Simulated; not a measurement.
What does this script print? It uses an electronic-structure code through its Python package.

The script, `bde_c2h6o2.py`:
```python
import dft as az
from ase import Atoms


def single_point(molecule, charge=0, unpaired=0):
    calc = (
        molecule.calculation()
        .basis(gaussian='def2-TZVPP')
        .functional('pbe0')
    )
    if charge:
        calc = calc.charge(charge)
    if unpaired:
        calc = calc.spin('collinear', total=unpaired)
    report = calc.run(threads=1, backend='cpu').report
    if report['published_state_doubts']:
        print('  doubts:', report['published_state_doubts'])
    return report['free_energy_ev']

def without(molecule, index):
    rest = az.Crystal.molecule()
    for i, site in enumerate(molecule.cartesian_sites):
        if i != index:
            rest = rest.atom(site.symbol, site.position_ang)
    return rest

atoms = Atoms(['C', 'C', 'O', 'O', 'H', 'H', 'H', 'H', 'H', 'H'], positions=[
    (-0.4325, 0.9257, -0.1509),
    (-0.1154, -0.4989, -0.0488),
    (0.1981, -0.796, 1.2706),
    (1.0833, -0.7846, -0.8505),
    (-0.7024, 1.2301, -1.2179),
    (-1.3459, 1.2208, 0.4646),
    (0.3723, 1.6108, 0.1744),
    (-0.9135, -1.108, -0.3647),
    (0.2742, -1.7513, 1.3608),
    (1.6649, -0.0998, -0.6348),
])
molecule = az.Crystal.molecule_from_ase(atoms)

whole = single_point(molecule, 0)
hydrogen = single_point(az.Crystal.molecule().atom('H', (0, 0, 0)), 0, 1)
print(f'E(molecule) = {whole:.5f} eV, E(H) = {hydrogen:.5f} eV')
for index in [6, 7, 9]:
    radical = single_point(without(molecule, index), 0, 1)
    print(f'H{index}: homolysis {23.060548 * (radical + hydrogen - whole):.1f} kcal/mol')
    anion = single_point(without(molecule, index), -1)
    print(f'H{index}: loss of a proton {23.060548 * (anion - whole):.1f} kcal/mol')
```

`python bde_c2h6o2.py` gives:
```text
E(molecule) = -6261.42429 eV, E(H) = -13.63389 eV
H6: homolysis 113.6 kcal/mol
H6: loss of a proton 415.8 kcal/mol
H7: homolysis 105.3 kcal/mol
H7: loss of a proton 422.9 kcal/mol
H9: homolysis 111.0 kcal/mol
H9: loss of a proton 394.5 kcal/mol
```

Reading the output:
- These settings explore the input space; basis and method may be short of convergence.
- The geometry is a force-field or estimated start, not a minimum of this method, and the basis set is short of its limit. All parts are taken at fixed geometry, without zero-point energy.
- Anions want diffuse functions, which this basis lacks.
- Run time: 61 s on 1 thread of Arm Neoverse V1 (shared host), peak memory 0.64 GiB.
